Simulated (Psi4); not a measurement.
# CuCO (SMILES [O+]#[C-]->[Cu]) at UBLYP/aug-cc-pVDZ

What is the vertical doublet–quartet gap of CuCO at UBLYP/aug-cc-pVDZ? 

Program for the calculation: Psi4 1.11.

2 further runs of the same task are left out: 1 that didn't finish, 1 set aside as unsound or not needed.

## Step 1: The structure to begin with

The species is CuCO (3 atoms), meant as a doublet with charge 0. As SMILES, `[O+]#[C-]->[Cu]`. The shape comes from GFN2-xTB, which is rough for such elements, and wasn't checked as a minimum.

Bond lengths: Cu1–C2 1.813 Å, C2–O3 1.199 Å. Angles: Cu1–C2–O3 180.0°.

## Step 2: Energy and forces at UBLYP/aug-cc-pVDZ

The input, run.py:

```python
import psi4

psi4.set_memory(1600000000)
psi4.set_num_threads(1)
psi4.set_output_file('psi4.out', False)

m = psi4.geometry("""
0 2
Cu    -0.02881832     0.03898505    -3.03913314
C      0.00408181    -0.00517785     0.38665686
O      0.02475541    -0.03380720     2.65247628
units bohr
symmetry c1
""")

psi4.set_options({
    'basis': 'aug-cc-pVDZ',
    'reference': 'uks',
    'puream': True,
    'e_convergence': 1e-09,
    'd_convergence': 1e-08,
    'scf_type': 'pk',
    'dft_radial_points': 99,
    'dft_spherical_points': 590,
    'maxiter': 200,
})

result = psi4.gradient("blyp")
print('gradient / Eh bohr^-1')
print(result.np.round(6))
```

On the command line:

```
$ python run.py
```

psi4.out:

```text
[...]
  Running in c1 symmetry.
[...]
  Nuclear repulsion =  112.723078155705963
[...]
  Multiplicity = 2
[...]
  Nalpha       = 22
  Nbeta        = 21
[...]
    Number of basis functions: 105
[...]
   @UKS iter   1: -1750.29222494226315    1.28429e+00   4.16619e-02 DIIS/ADIIS
[...]
   @UKS iter  19: -1753.95746294549667   -7.27596e-12   8.44145e-09 DIIS
[...]
   @S^2 Observed:                7.515032845E-01
[...]
    Orbital Energies [Eh]
    ---------------------
    Alpha Occupied:
       1A   -321.661304     2A    -38.345185     3A    -33.649164
       4A    -33.642488     5A    -33.642488     6A    -18.925355
       7A    -10.083996     8A     -4.153499     9A     -2.699151
      10A     -2.686323    11A     -2.686323    12A     -1.054826
      13A     -0.547616    14A     -0.442299    15A     -0.428076
      16A     -0.428076    17A     -0.274767    18A     -0.274767
      19A     -0.257990    20A     -0.257990    21A     -0.255182
      22A     -0.137205
    Alpha Virtual:
      23A     -0.131081    24A     -0.131080    25A     -0.014032
[...]
  @UKS Final Energy: -1753.95746294549667
   => Energetics <=
    Nuclear Repulsion Energy =            112.7230781557059629
    One-Electron Energy =               -2663.1594667403714993
    Two-Electron Energy =                 877.5371365152489034
    DFT Exchange-Correlation Energy =     -81.0582108760799116
    Empirical Dispersion Energy =           0.0000000000000000
    VV10 Nonlocal Energy =                  0.0000000000000000
    Total Energy =                      -1753.9574629454966725
[...]
 Multipole Moments:
 ------------------------------------------------------------------------------------
     Multipole            Electronic (a.u.)      Nuclear  (a.u.)        Total (a.u.)
 ------------------------------------------------------------------------------------
 L = 1.  Multiply by 2.5417464519 to convert [e a0] to [Debye]
 Dipole X            :          0.0409219           -0.0517162           -0.0107942
 Dipole Y            :         -3.0079769            3.5931074            0.5851305
 Dipole Z            :         -0.0000000           -0.0000000           -0.0000000
 Magnitude           :                                                    0.5852300
[...]
  -Total Gradient:
     Atom            X                  Y                   Z
    ------   -----------------  -----------------  -----------------
       1       -0.000333072480     0.017325205280    -0.000000000741
       2        0.001524718732    -0.093686135211     0.000000001919
       3       -0.001191627079     0.076359967138    -0.000000001180
[...]
```

The script printed:

```text
gradient / Eh bohr^-1
[[-0.000333  0.017325 -0.      ]
 [ 0.001525 -0.093686  0.      ]
 [-0.001192  0.07636  -0.      ]]
```

Run time: 3.5 min. Hardware: 1 thread of Intel Xeon 6975P-C (Granite Rapids), shared host; peak memory 1.6 GiB.

## Step 3: The quartet

The input, ccuo.json:

```json
{
 "schema_name": "qcschema_input",
 "schema_version": 1,
 "molecule": {
  "schema_name": "qcschema_molecule",
  "schema_version": 2,
  "symbols": ["Cu", "C", "O"],
  "geometry": [-0.02881832, 0.03898505, -3.03913314, 0.00408181, -0.00517785, 0.38665686, 0.02475541, -0.0338072, 2.65247628],
  "molecular_charge": 0,
  "molecular_multiplicity": 4,
  "fix_symmetry": "c1"
 },
 "driver": "gradient",
 "model": {
  "method": "blyp",
  "basis": "aug-cc-pVDZ"
 },
 "keywords": {
  "reference": "uks",
  "puream": true,
  "e_convergence": 1e-09,
  "d_convergence": 1e-08,
  "scf_type": "pk",
  "dft_radial_points": 99,
  "dft_spherical_points": 590,
  "maxiter": 200,
  "scf_properties": ["DIPOLE", "QUADRUPOLE", "MAYER_INDICES"]
 }
}
```

On the command line:

```
$ psi4 --qcschema ccuo.json -n 1 --memory 1600MB
```

stdout:

```text
[...]
  Running in c1 symmetry.
[...]
  Nuclear repulsion =  112.723078155705963
[...]
  Multiplicity = 4
[...]
  Nalpha       = 23
  Nbeta        = 20
[...]
    Number of basis functions: 105
[...]
   @UKS iter   1: -1749.75474379798015    1.82177e+00   4.23353e-02 ADIIS/DIIS
[...]
   @UKS iter  18: -1753.81667356642015   -1.84173e-11   8.45414e-09 DIIS
[...]
   @S^2 Observed:                3.752730285E+00
[...]
    Orbital Energies [Eh]
    ---------------------
    Alpha Occupied:
       1A   -321.769013     2A    -38.468174     3A    -33.786041
       4A    -33.756820     5A    -33.751569     6A    -18.879289
       7A    -10.035050     8A     -4.281225     9A     -2.855990
      10A     -2.800689    11A     -2.791831    12A     -1.016445
      13A     -0.542190    14A     -0.453394    15A     -0.408569
      16A     -0.406402    17A     -0.372526    18A     -0.372491
      19A     -0.370769    20A     -0.356869    21A     -0.356481
      22A     -0.178413    23A     -0.137056
    Alpha Virtual:
      24A     -0.130188    25A     -0.026977    26A     -0.023221
[...]
  @UKS Final Energy: -1753.81667356642015
   => Energetics <=
    Nuclear Repulsion Energy =            112.7230781557059629
    One-Electron Energy =               -2660.5910342593788300
    Two-Electron Energy =                 875.0839895006827192
    DFT Exchange-Correlation Energy =     -81.0327069634299733
    Empirical Dispersion Energy =           0.0000000000000000
    VV10 Nonlocal Energy =                  0.0000000000000000
    Total Energy =                      -1753.8166735664201497
[...]
 Multipole Moments:
 ------------------------------------------------------------------------------------
     Multipole            Electronic (a.u.)      Nuclear  (a.u.)        Total (a.u.)
 ------------------------------------------------------------------------------------
 L = 1.  Multiply by 2.5417464519 to convert [e a0] to [Debye]
 Dipole X            :          0.0569484           -0.0517162            0.0052323
 Dipole Y            :         -3.9491978            3.5931074           -0.3560905
 Dipole Z            :         -0.0001762           -0.0000000           -0.0001762
 Magnitude           :                                                    0.3561289
 L = 2.  Multiply by 1.3450342976 to convert [e a0^2] to [Debye ang]
 Quadrupole XX       :        -20.0862878            0.0471021          -20.0391857
 Quadrupole XY       :          3.3310700           -3.2792309            0.0518390
[...]
  -Total Gradient:
     Atom            X                  Y                   Z
    ------   -----------------  -----------------  -----------------
       1       -0.000429109378     0.029955503003    -0.000003162890
       2        0.000550493270    -0.039329771817     0.000007946146
       3       -0.000121364120     0.009373145444    -0.000004783485
[...]
```

The result, in JSON:

```text
{
 "driver": "gradient",
 "model": {
  "method": "blyp",
  "basis": "aug-cc-pVDZ"
 },
 "success": true,
 "return_result": [-0.00042910937819672654, 0.029955503002507086, -3.1628896813206943e-06, 0.0005504932699748003, -0.039329771817048775, 7.946146364910485e-06, -0.00012136411983142137, 0.009373145444384945, -4.78348526653735e-06],
 "properties": {
  "calcinfo_nbasis": 105,
  "calcinfo_nmo": 105,
  "calcinfo_nalpha": 23,
  "calcinfo_nbeta": 20,
  "calcinfo_natom": 3,
  "nuclear_repulsion_energy": 112.72307815570596,
  "return_energy": -1753.8166735664201,
  "return_gradient": [-0.00042910937819672654, 0.029955503002507086, -3.1628896813206943e-06, 0.0005504932699748003, -0.039329771817048775, 7.946146364910485e-06, -0.00012136411983142137, 0.009373145444384945, -4.78348526653735e-06],
  "scf_one_electron_energy": -2660.591034259379,
  "scf_two_electron_energy": 875.0839895006827,
  "scf_xc_energy": -81.03270696342997,
  "scf_dipole_moment": [0.005232254041542497, -0.3560904560725482, -0.00017618772603178],
  "scf_total_energy": -1753.8166735664201,
  "scf_total_gradient": [-0.00042910937819672654, 0.029955503002507086, -3.1628896813206943e-06, 0.0005504932699748003, -0.039329771817048775, 7.946146364910485e-06, -0.00012136411983142137, 0.009373145444384945, -4.78348526653735e-06],
  "scf_iterations": 18
 }
}
```

It took 3.6 min on 1 thread of Intel Xeon 6975P-C (Granite Rapids), shared host; peak memory 1.6 GiB.

## Step 4: Summary of results

At UBLYP/aug-cc-pVDZ:

| quantity | value |
| --- | --- |
| doublet: total energy | -1753.95746 Eh |
| doublet: dipole moment | 1.49 D |
| doublet: HOMO energy (highest over α and β) | -3.73 eV |
| doublet: LUMO energy (lowest over α and β) | -3.57 eV |
| doublet: ⟨S²⟩ | 0.752 |
| doublet: largest force on an atom | 4.818 eV/Å |
| quartet: total energy | -1753.81667 Eh |
| quartet: dipole moment | 0.91 D |
| quartet: HOMO energy (highest over α and β) | -3.73 eV |
| quartet: ⟨S²⟩ | 3.753 |
| quartet: largest force on an atom | 2.023 eV/Å |
| vertical energy of the quartet above the doublet | 3.831 eV |

**Reading.** At this shape the quartet lies 3.83 eV (370 kJ/mol) above the doublet. The largest force (doublet) is 4.82 eV/Å: the shape isn't a stationary point for this species at this level.
